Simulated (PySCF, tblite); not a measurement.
# C13H8O: changes of charge

What do calculations give for the changes of charge of C13H8O (`O=C1c2ccccc2-c2ccccc21`)?

Computed with tblite 0.8.0 and PySCF 2.14.0 and routines of our own; the level stands in each step. Atoms count from 0.

### 1 The starting structure

22 atoms, charge 0, multiplicity 1; geometry from: start built from the parent or by distance geometry.

### 2 Optimising the geometry with GFN2-xTB

Job settings and geometry (Å):

```
{"job": {"kind": "relax", "xc": "GFN2-xTB", "basis": "xTB"}, "charge": 0, "multiplicity": 1}
O     -0.041900     2.842700     1.073200
C     -0.048300     1.674200     0.607500
C     -1.186900     0.826800     0.311100
C     -2.560300     1.105700     0.375500
C     -3.471000     0.134300     0.040400
C     -3.030100    -1.084300    -0.439000
C     -1.663400    -1.312600    -0.521500
C     -0.714300    -0.366300    -0.142000
C      0.750700    -0.393500    -0.142700
C      1.671900    -1.339600    -0.489700
C      3.031100    -1.046800    -0.381400
C      3.451900     0.186600     0.096300
C      2.500700     1.136900     0.463100
C      1.153000     0.859700     0.325100
H     -2.838000     2.096700     0.769200
H     -4.532600     0.374200     0.131600
H     -3.732800    -1.825600    -0.715800
H     -1.272500    -2.280500    -0.871300
H      1.327500    -2.273900    -0.846100
H      3.820200    -1.749200    -0.629100
H      4.518600     0.377200     0.173600
H      2.845600     2.096000     0.810300
```

Command:

```console
$ OMP_NUM_THREADS=1 python redox_run.py task.json out
```

This one command runs all jobs of the session in turn.

Standard output:

```text
step      E/eV     max force
  0    -978.23262    4.031
  1    -978.37645    4.243
  2    -978.48789    0.995
  3    -978.51228    0.447
  4    -978.53846    0.292
  5    -978.55302    0.351
  6    -978.55926    0.182
  7    -978.56418    0.158
  8    -978.56684    0.152
  9    -978.56784    0.062
 10    -978.56821    0.039
 11    -978.56844    0.043
 12    -978.56861    0.039
 13    -978.56873    0.019
 14    -978.56882    0.021
 15    -978.56891    0.024
 16    -978.56898    0.022
 17    -978.56902    0.012
 18    -978.56904    0.012
 19    -978.56906    0.013
 20    -978.56909    0.013
 21    -978.56911    0.012
 22    -978.56914    0.015
 23    -978.56916    0.012
 24    -978.56918    0.008
```

Step by step:

| step | energy from step 0 (eV) | largest force (eV/Å) |
| --- | --- | --- |
| 0 | 0.0000 | 4.0307 |
| 1 | -0.1438 | 4.2430 |
| 2 | -0.2553 | 0.9947 |
| 3 | -0.2797 | 0.4465 |
| 4 | -0.3058 | 0.2916 |
| 5 | -0.3204 | 0.3508 |
| 6 | -0.3266 | 0.1821 |
| 7 | -0.3316 | 0.1576 |
| 8 | -0.3342 | 0.1521 |
| 9 | -0.3352 | 0.0618 |
| 10 | -0.3356 | 0.0390 |
| 11 | -0.3358 | 0.0425 |
| 12 | -0.3360 | 0.0387 |
| 13 | -0.3361 | 0.0194 |
| 14 | -0.3362 | 0.0212 |
| 15 | -0.3363 | 0.0241 |
| 16 | -0.3364 | 0.0218 |
| 17 | -0.3364 | 0.0124 |
| 18 | -0.3364 | 0.0117 |
| 19 | -0.3364 | 0.0133 |
| 20 | -0.3365 | 0.0127 |
| 21 | -0.3365 | 0.0124 |
| 22 | -0.3365 | 0.0150 |
| 23 | -0.3365 | 0.0117 |
| 24 | -0.3366 | 0.0084 |

Distances of close pairs at the start and the end, largest changes first:

| bond | before (Å) | after (Å) | change (Å) |
| --- | --- | --- | --- |
| O0–C1 | 1.258 | 1.209 | -0.049 |
| C2–C7 | 1.361 | 1.407 | +0.046 |
| C1–C2 | 1.450 | 1.487 | +0.037 |
| C2–C3 | 1.403 | 1.379 | -0.024 |
| C3–H14 | 1.102 | 1.080 | -0.022 |
| C5–H16 | 1.058 | 1.080 | +0.022 |
| C9–H18 | 1.058 | 1.080 | +0.022 |
| C6–H17 | 1.101 | 1.080 | -0.021 |

The next job starts from the end point, and lists it.

### 3 Harmonic vibrations with GFN2-xTB

Job settings and geometry (Å):

```
{"job": {"kind": "ir", "xc": "GFN2-xTB", "basis": "xTB"}, "charge": 0, "multiplicity": 1}
O     -0.025371     2.848345     1.067886
C     -0.015954     1.716400     0.643209
C     -1.183411     0.857092     0.312182
C     -2.530205     1.136357     0.410648
C     -3.436709     0.150238     0.034772
C     -2.992929    -1.077336    -0.426627
C     -1.633886    -1.362056    -0.528823
C     -0.729522    -0.389692    -0.156162
C      0.734394    -0.382436    -0.142739
C      1.656007    -1.345675    -0.497046
C      3.009691    -1.044832    -0.371995
C      3.431417     0.188013     0.096020
C      2.507573     1.163865     0.455887
C      1.166109     0.869330     0.333006
H     -2.863449     2.097541     0.771770
H     -4.496747     0.343978     0.103036
H     -3.713413    -1.829536    -0.713495
H     -1.302282    -2.323403    -0.891333
H      1.342660    -2.311798    -0.863350
H      3.744771    -1.787983    -0.645003
H      4.487877     0.393433     0.183283
H      2.822557     2.128925     0.823174
```

Standard output:

```text
mode    cm-1     km/mol
  1      84.3      2.34
  2     116.9      0.00
  3     132.0      1.73
  4     202.2      0.12
  5     251.6      0.00
  6     276.5      5.17
  7     363.1      0.02
  8     398.5      0.01
  9     401.2      3.38
 10     412.6      0.09
 11     498.9      1.13
 12     528.8      0.00
 13     540.3      0.54
 14     588.8      0.28
 15     626.5      8.16
 16     628.9      6.37
 17     702.6      0.00
 18     721.1     49.60
 19     733.6      0.01
 20     760.0      0.00
 21     783.6      0.00
 22     795.7     10.22
 23     881.4      0.00
 24     883.1      0.02
 25     888.6     35.62
 26     915.4      0.01
 27     916.1      0.45
 28     928.2      0.00
 29     929.6      0.01
 30    1015.0     12.23
 31    1066.8      0.51
 32    1071.5      0.14
 33    1078.8      2.88
 34    1124.9     21.79
 35    1171.7      4.88
 36    1175.6     17.57
 37    1179.1      0.47
 38    1199.0     34.72
 39    1223.4      2.58
 40    1252.4     23.52
 41    1269.4      0.19
 42    1313.4      2.77
 43    1381.3      0.07
 44    1422.2      1.44
 45    1427.0      1.46
 46    1448.5     13.03
 47    1466.0      0.04
 48    1588.5     32.36
 49    1589.7      1.40
 50    1595.7     55.62
 51    1602.4      3.12
 52    1750.8    384.69
 53    3077.4      6.56
 54    3078.1      5.18
 55    3085.5     22.66
 56    3087.1      4.07
 57    3091.4     18.00
 58    3093.1     92.38
 59    3098.2     61.21
 60    3098.9      6.72
ZPE 430.733  H(298)-E 459.640  G(298)-E 339.753 kJ/mol  S 402.10 J/(mol K)
```

Which atoms move in the most intense modes:

| cm⁻¹ | km/mol | atoms |
| --- | --- | --- |
| 721 | 49.6 | C1 22 %, C2 10 %, C13 10 % |
| 889 | 35.6 | C1 40 % |
| 1199 | 34.7 | H20 13 %, H15 13 %, C2 12 %, C13 12 % |
| 1588 | 32.4 | C2 12 %, C12 12 %, C3 12 %, C9 12 % |
| 1596 | 55.6 | C3 14 %, C12 13 %, C2 12 %, C9 11 % |
| 1751 | 384.7 | C1 63 %, O0 35 % |
| 3093 | 92.4 | H17 31 %, H18 17 %, H14 15 %, H16 13 % |
| 3098 | 61.2 | H21 40 %, H20 24 %, H14 12 % |

### 4 Optimising the geometry at PBE0-D3(BJ)/def2-SVP

Settings changed since step 3:

```diff
@@ -1,2 +1,2 @@
-{"job": {"kind": "ir", "xc": "GFN2-xTB", "basis": "xTB"}, "charge": 0, "multiplicity": 1}
+{"job": {"xc": "PBE0", "basis": "def2-SVP", "d3": "d3bj", "grid": 1, "kind": "geom"}, "charge": 0, "multiplicity": 1}
 O     -0.025371     2.848345     1.067886
```

Standard output:

```text
step   0  E = -574.38600431  max force = 0.009029
step   1  E = -574.38796237  max force = 0.001377
step   2  E = -574.38797501  max force = 0.000154
optimisation converged
```

Run time: 2 min. Hardware: 1 thread of Arm Neoverse V1, shared host; peak memory 1.3 GiB.

The steps of the relaxation:

```csv
step,energy from step 0 (eV),largest force component (eV/Å)
0,0.0000,0.4643
1,-0.0533,0.0708
2,-0.0536,0.0079
```

Distances of close pairs at the start and the end, largest changes first:

```
   bond  before (Å)  after (Å)  change (Å)
  C7–C8       1.464      1.479      +0.015
 C3–H14       1.080      1.093      +0.013
C12–H21       1.080      1.093      +0.013
 C6–H17       1.080      1.092      +0.013
 C9–H18       1.080      1.092      +0.013
 C4–H15       1.080      1.092      +0.013
C11–H20       1.080      1.092      +0.013
C10–H19       1.080      1.093      +0.012
```

The next job starts from the end point, and lists it.

| at the end point | value |
| --- | --- |
| point group (found at 0.08 Å tolerance) | C2v |
| rotational constants (GHz, main isotopes) | 1.451, 0.585, 0.417 |
| dipole moment (D) | 3.22 |

### 5 Single point (C13H8O): wB97X-D3(BJ)/ma-def2-SVP

Geometry: PBE0-D3(BJ)/def2-SVP.

Job settings and geometry (Å):

```
{"job": {"kind": "sp", "xc": "wB97X", "basis": "ma-def2-SVP", "d3": "d3bj", "grid": 2}, "charge": 0, "multiplicity": 1}
O     -0.023325     2.843593     1.069128
C     -0.014571     1.713368     0.645086
C     -1.193778     0.853234     0.313874
C     -2.544168     1.144922     0.414815
C     -3.462720     0.159653     0.036551
C     -3.016376    -1.079248    -0.427500
C     -1.649652    -1.369995    -0.527938
C     -0.737203    -0.392686    -0.152871
C      0.741727    -0.385493    -0.140515
C      1.669953    -1.353729    -0.500153
C      3.031869    -1.049428    -0.376933
C      3.458159     0.193819     0.094285
C      2.523711     1.169878     0.457132
C      1.178187     0.864774     0.333660
H     -2.866741     2.122296     0.781433
H     -4.534946     0.357048     0.103858
H     -3.747310    -1.837657    -0.718348
H     -1.318415    -2.344743    -0.893336
H      1.354658    -2.331755    -0.870854
H      3.775092    -1.800546    -0.655277
H      4.527091     0.401828     0.179542
H      2.830196     2.150418     0.829052
```

Standard output:

```text
coarse grid: 20168 points
cycle   1  E = -575.0534107164  dE =  3.684e+00  |g| = 7.996e-01  |ddm| = 2.928e+01
cycle   2  E = -574.9571664318  dE =  9.624e-02  |g| = 1.170e+00  |ddm| = 4.557e+01
cycle   3  E = -575.2104699722  dE = -2.533e-01  |g| = 7.286e-02  |ddm| = 3.153e+01
cycle   4  E = -575.2119199180  dE = -1.450e-03  |g| = 5.123e-02  |ddm| = 2.049e+00
cycle   5  E = -575.2126269733  dE = -7.071e-04  |g| = 1.293e-02  |ddm| = 5.011e-01
cycle   6  E = -575.2126828891  dE = -5.592e-05  |g| = 4.469e-03  |ddm| = 3.401e-01
cycle   7  E = -575.2126928611  dE = -9.972e-06  |g| = 1.666e-03  |ddm| = 1.811e-01
final grid: 199888 points
cycle   8  E = -575.2895811227  dE = -2.395e-05  |g| = 6.900e-03  |ddm| = 7.862e-01
cycle   9  E = -575.2895752064  dE =  5.916e-06  |g| = 9.376e-03  |ddm| = 2.336e-01
cycle  10  E = -575.2895910530  dE = -1.585e-05  |g| = 6.207e-04  |ddm| = 1.823e-01
cycle  11  E = -575.2895911585  dE = -1.055e-07  |g| = 3.166e-04  |ddm| = 8.108e-03
cycle  12  E = -575.2895912033  dE = -4.479e-08  |g| = 1.107e-04  |ddm| = 9.746e-03
cycle  13  E = -575.2895912111  dE = -7.832e-09  |g| = 4.544e-05  |ddm| = 3.260e-03
converged SCF energy = -575.2895912111
```

Run time: 65 s. Hardware: 1 thread of Arm Neoverse V1, shared host; peak memory 1.5 GiB.

The fields below are evaluated on a grid from the run's orbitals.

Frontier orbitals at wB97X/ma-def2-SVP, with the share of their density that lies nearest to each atom:

```csv
orbital,energy (eV),lies on
HOMO,-8.91,"4 C atoms about 13 % each; C2, C13 about 9 % each"
LUMO,-0.60,C1 18 %; O0 16 %; 6 C atoms about 7 % each
```

ELF in a plane through or near 22 of the atoms.

Ten even steps from ' ' (0.00) to '@' (1.00):
```
                                                        
                                                        
                                                        
                    ..--        --..                    
            --..  ..%%@@%%    %%@@%%..  ..--            
        --@@@@@@  ::@@@@@@....@@@@@@::  @@@@@@::        
        **@@@@@@==--%%@@##    ##@@%%--++@@@@@@**        
        ..##@@@@::%%--::==....==..::%%--@@@@##..        
            ======%%==%%++****++%%++%%======            
      --####++##%%....==@@**==@@==....%%%%++####--      
      @@@@@@**==##----**%%----%%**----##**%%@@@@@@      
      %%@@@@******::@@**==++++==%%@@..******@@@@%%      
        --..  --++..##++@@====@@++##..++--  ..--        
            ::@@@@@@::  ==----==  --@@@@@@::            
            ++@@@@@@    **####**    @@@@@@++            
            ..##@@::  ++@@%%##@@++  ::@@##..            
                      --########==                      
                        ::::::::                        
                                                        
                                                        
```
The map spans 14.3 Å across and 11.3 Å up, centred on the molecule. Atoms in the plane (x, y in Å): O0 (0.0, -3.0), C1 (0.0, -1.8), C2 (1.2, -0.9), C3 (2.5, -1.2), C4 (3.5, -0.2), C5 (3.0, 1.1), C6 (1.7, 1.5), C7 (0.7, 0.4), C8 (-0.7, 0.4), C9 (-1.7, 1.5), C10 (-3.0, 1.1), C11 (-3.5, -0.2), C12 (-2.5, -1.2), C13 (-1.2, -0.9), H14 (2.8, -2.3), H15 (4.5, -0.4), H16 (3.8, 1.9), H17 (1.3, 2.5), H18 (-1.3, 2.5), H19 (-3.8, 1.9), H20 (-4.5, -0.4), H21 (-2.8, -2.3).

On the surface of density 0.002 e/bohr³ the electrostatic potential runs from -1.70 V near O0 to 1.17 V near H18.

### 6 Single point (C13H8O+ (doublet)): wB97X-D3(BJ)/ma-def2-SVP

Geometry: PBE0-D3(BJ)/def2-SVP, that of another charge or spin state.

Settings changed since step 5:

```diff
@@ -1,2 +1,2 @@
-{"job": {"kind": "sp", "xc": "wB97X", "basis": "ma-def2-SVP", "d3": "d3bj", "grid": 2}, "charge": 0, "multiplicity": 1}
+{"job": {"kind": "sp", "xc": "wB97X", "basis": "ma-def2-SVP", "d3": "d3bj", "grid": 2}, "charge": 1, "multiplicity": 2}
 O     -0.023325     2.843593     1.069128
```

Standard output:

```text
final grid: 199888 points
cycle   1  E = -574.9582081765  dE = -1.304e-02  |g| = 1.708e-01  |ddm| = 3.633e+00
cycle   2  E = -574.9542053887  dE =  4.003e-03  |g| = 2.062e-01  |ddm| = 3.225e+00
cycle   3  E = -574.9734132138  dE = -1.921e-02  |g| = 3.162e-02  |ddm| = 2.299e+00
cycle   4  E = -574.9739690040  dE = -5.558e-04  |g| = 9.023e-03  |ddm| = 6.111e-01
cycle   5  E = -574.9742032410  dE = -2.342e-04  |g| = 6.429e-03  |ddm| = 1.024e-01
cycle   6  E = -574.9743429825  dE = -1.397e-04  |g| = 3.617e-03  |ddm| = 1.183e-01
cycle   7  E = -574.9744041582  dE = -6.118e-05  |g| = 2.447e-03  |ddm| = 4.486e-02
cycle   8  E = -574.9744357310  dE = -3.157e-05  |g| = 1.094e-03  |ddm| = 3.745e-02
cycle   9  E = -574.9744416519  dE = -5.921e-06  |g| = 5.472e-04  |ddm| = 1.724e-02
cycle  10  E = -574.9744427331  dE = -1.081e-06  |g| = 3.697e-04  |ddm| = 7.700e-03
cycle  11  E = -574.9744434849  dE = -7.518e-07  |g| = 1.839e-04  |ddm| = 7.614e-03
cycle  12  E = -574.9744436904  dE = -2.055e-07  |g| = 1.182e-04  |ddm| = 4.541e-03
cycle  13  E = -574.9744437440  dE = -5.360e-08  |g| = 5.627e-05  |ddm| = 1.544e-03
cycle  14  E = -574.9744437639  dE = -1.984e-08  |g| = 4.122e-05  |ddm| = 1.030e-03
cycle  15  E = -574.9744437716  dE = -7.710e-09  |g| = 3.494e-05  |ddm| = 5.686e-04
converged SCF energy = -574.9744437716
```

Wall time 1.9 min (1 thread of Arm Neoverse V1, shared host); peak memory 1.8 GiB.

### 7 Relaxing the molecule with GFN2-xTB

This step treats C13H8O+ (doublet), labelled `O=C1[C]2[CH+]C=CC=C2c2ccccc21` (the label fixes atoms and charge, not where charge and spin sit).

Job settings and geometry (Å):

```
{"job": {"kind": "relax", "xc": "GFN2-xTB", "basis": "xTB"}, "charge": 1, "multiplicity": 2}
O     -0.007100     2.837500     1.063800
C     -0.025300     1.722000     0.622100
C     -1.176300     0.845600     0.317100
C     -2.546700     1.159500     0.394200
C     -3.465900     0.155800     0.047900
C     -3.027400    -1.081000    -0.436300
C     -1.649200    -1.364200    -0.538900
C     -0.725800    -0.383700    -0.147800
C      0.750700    -0.392300    -0.141700
C      1.660600    -1.356400    -0.494800
C      3.025000    -1.053400    -0.383800
C      3.449700     0.187100     0.094200
C      2.512500     1.172200     0.473700
C      1.185600     0.862900     0.324800
H     -2.874200     2.139200     0.781900
H     -4.541300     0.359000     0.124900
H     -3.746100    -1.831500    -0.715300
H     -1.321900    -2.356200    -0.896800
H      1.352600    -2.325900    -0.862500
H      3.784400    -1.797700    -0.646400
H      4.519500     0.414400     0.184700
H      2.827200     2.155300     0.828300
```

Standard output:

```text
step      E/eV     max force
  0    -965.36608    2.000
  1    -965.47091    0.905
  2    -965.49112    0.699
  3    -965.50307    0.431
  4    -965.51117    0.197
  5    -965.51508    0.122
  6    -965.51668    0.110
  7    -965.51796    0.067
  8    -965.51882    0.061
  9    -965.51955    0.049
 10    -965.51997    0.041
 11    -965.52022    0.038
 12    -965.52038    0.033
 13    -965.52051    0.025
 14    -965.52063    0.021
 15    -965.52073    0.020
 16    -965.52082    0.020
 17    -965.52089    0.019
 18    -965.52094    0.015
 19    -965.52099    0.019
 20    -965.52105    0.020
 21    -965.52112    0.020
 22    -965.52120    0.019
 23    -965.52126    0.021
 24    -965.52132    0.018
 25    -965.52137    0.012
 26    -965.52140    0.011
 27    -965.52141    0.011
 28    -965.52143    0.011
 29    -965.52146    0.011
 30    -965.52148    0.011
 31    -965.52151    0.016
 32    -965.52156    0.025
 33    -965.52167    0.035
 34    -965.52184    0.047
 35    -965.52211    0.051
 36    -965.52268    0.051
 37    -965.52299    0.039
 38    -965.52331    0.039
 39    -965.52349    0.037
 40    -965.52363    0.028
 41    -965.52377    0.023
 42    -965.52387    0.020
 43    -965.52403    0.023
 44    -965.52413    0.023
 45    -965.52421    0.020
 46    -965.52426    0.018
 47    -965.52433    0.017
 48    -965.52441    0.026
 49    -965.52451    0.025
 50    -965.52459    0.019
 51    -965.52467    0.018
 52    -965.52473    0.018
 53    -965.52479    0.017
 54    -965.52483    0.015
 55    -965.52486    0.015
 56    -965.52488    0.015
 57    -965.52492    0.015
 58    -965.52495    0.017
 59    -965.52499    0.017
 60    -965.52504    0.016
 61    -965.52509    0.020
 62    -965.52513    0.019
 63    -965.52517    0.015
 64    -965.52522    0.018
 65    -965.52526    0.016
 66    -965.52530    0.015
 67    -965.52533    0.016
 68    -965.52536    0.017
 69    -965.52539    0.015
 70    -965.52541    0.013
 71    -965.52543    0.010
```

Step by step: (not every step is listed)

```
step  energy from step 0 (eV)  largest force (eV/Å)
   0                   0.0000                2.0003
   1                  -0.1048                0.9051
   2                  -0.1250                0.6991
   3                  -0.1370                0.4311
   4                  -0.1451                0.1974
   5                  -0.1490                0.1217
   6                  -0.1506                0.1103
   7                  -0.1519                0.0666
   8                  -0.1527                0.0610
  13                  -0.1544                0.0249
  18                  -0.1549                0.0153
  23                  -0.1552                0.0215
  28                  -0.1553                0.0107
  33                  -0.1556                0.0349
  38                  -0.1572                0.0391
  43                  -0.1580                0.0235
  48                  -0.1583                0.0255
  53                  -0.1587                0.0174
  58                  -0.1589                0.0166
  63                  -0.1591                0.0149
  66                  -0.1592                0.0150
  67                  -0.1593                0.0164
  68                  -0.1593                0.0166
  69                  -0.1593                0.0151
  70                  -0.1593                0.0127
  71                  -0.1594                0.0099
```

Close pairs (by a distance rule), those that changed most:

| bond | before (Å) | after (Å) | change (Å) |
| --- | --- | --- | --- |
| C2–C3 | 1.408 | 1.373 | -0.035 |
| C7–C8 | 1.477 | 1.441 | -0.035 |
| C2–C7 | 1.389 | 1.423 | +0.033 |
| C6–H17 | 1.104 | 1.079 | -0.025 |
| C5–C6 | 1.411 | 1.387 | -0.024 |
| C3–H14 | 1.103 | 1.079 | -0.024 |
| C8–C9 | 1.372 | 1.392 | +0.020 |
| C1–C13 | 1.514 | 1.496 | -0.018 |

The end geometry stands in the next job.

### 8 Vibrational analysis with GFN2-xTB

Job settings and geometry (Å):

```
{"job": {"kind": "ir", "xc": "GFN2-xTB", "basis": "xTB"}, "charge": 1, "multiplicity": 2}
O     -0.022168     2.896935     0.928872
C     -0.014719     1.758292     0.573731
C     -1.184217     0.865363     0.303289
C     -2.520389     1.133508     0.467812
C     -3.428768     0.147622     0.063391
C     -2.988480    -1.081275    -0.424627
C     -1.637726    -1.366937    -0.552200
C     -0.718975    -0.388449    -0.182133
C      0.722213    -0.381248    -0.170260
C      1.655862    -1.350873    -0.525928
C      3.001504    -1.054234    -0.372392
C      3.422040     0.178927     0.122520
C      2.498050     1.157055     0.510438
C      1.167385     0.876330     0.323725
H     -2.862710     2.085212     0.844208
H     -4.486762     0.358470     0.111527
H     -3.718007    -1.829571    -0.697162
H     -1.305166    -2.333156    -0.899164
H      1.338206    -2.318735    -0.882069
H      3.742244    -1.797011    -0.629833
H      4.477157     0.399926     0.186530
H      2.824041     2.112171     0.892719
```

Standard output:

```text
mode    cm-1     km/mol
  1      70.8      4.41
  2     111.3      0.35
  3     125.4      0.21
  4     198.8      2.13
  5     229.4      0.25
  6     278.1      5.05
  7     318.6      0.07
  8     365.7      0.29
  9     402.1      1.30
 10     403.6      1.34
 11     438.0     33.95
 12     495.9      0.02
 13     518.9      6.23
 14     545.4     14.81
 15     570.9      1.28
 16     607.6      4.28
 17     689.3      0.87
 18     707.0     24.61
 19     714.2     24.55
 20     740.2     14.23
 21     761.9     33.65
 22     764.6      0.91
 23     826.1      0.11
 24     847.3      2.35
 25     866.7     19.13
 26     910.4      5.31
 27     911.3      1.63
 28     916.2     14.30
 29     916.4      5.17
 30     980.9     11.28
 31    1045.0      4.23
 32    1046.9     14.73
 33    1057.4     40.78
 34    1097.3     51.95
 35    1126.6     99.03
 36    1135.4      4.83
 37    1159.6      1.02
 38    1167.6      0.35
 39    1202.9      0.28
 40    1221.3      3.28
 41    1265.6      4.04
 42    1321.6     14.13
 43    1354.0      7.43
 44    1372.6     45.59
 45    1372.9     30.68
 46    1425.4      7.14
 47    1432.3     12.77
 48    1489.8      2.17
 49    1511.2      0.29
 50    1538.7     86.58
 51    1557.7      5.74
 52    1777.5    449.07
 53    3088.9      0.30
 54    3089.7      0.03
 55    3095.3     16.84
 56    3096.2      3.16
 57    3102.4      3.27
 58    3103.6      4.86
 59    3105.4     21.58
 60    3105.8      6.14
ZPE 422.878  H(298)-E 452.951  G(298)-E 327.615 kJ/mol  S 420.38 J/(mol K)
```

The strongest bands and the atoms that carry them (share of the mass-weighted mode):

| cm⁻¹ | km/mol | atoms |
| --- | --- | --- |
| 438 | 34.0 |  |
| 762 | 33.6 |  |
| 1057 | 40.8 | C2 18 %, C13 18 %, C6 10 %, C9 10 % |
| 1097 | 52.0 | C13 18 %, C2 18 % |
| 1127 | 99.0 | H18 16 %, H17 16 % |
| 1373 | 45.6 | C12 15 %, C11 14 %, C4 14 %, C5 12 % |
| 1539 | 86.6 | C13 16 %, C2 16 %, C12 12 %, C3 12 % |
| 1778 | 449.1 | C1 61 %, O0 38 % |

[end of part 1 of 2]
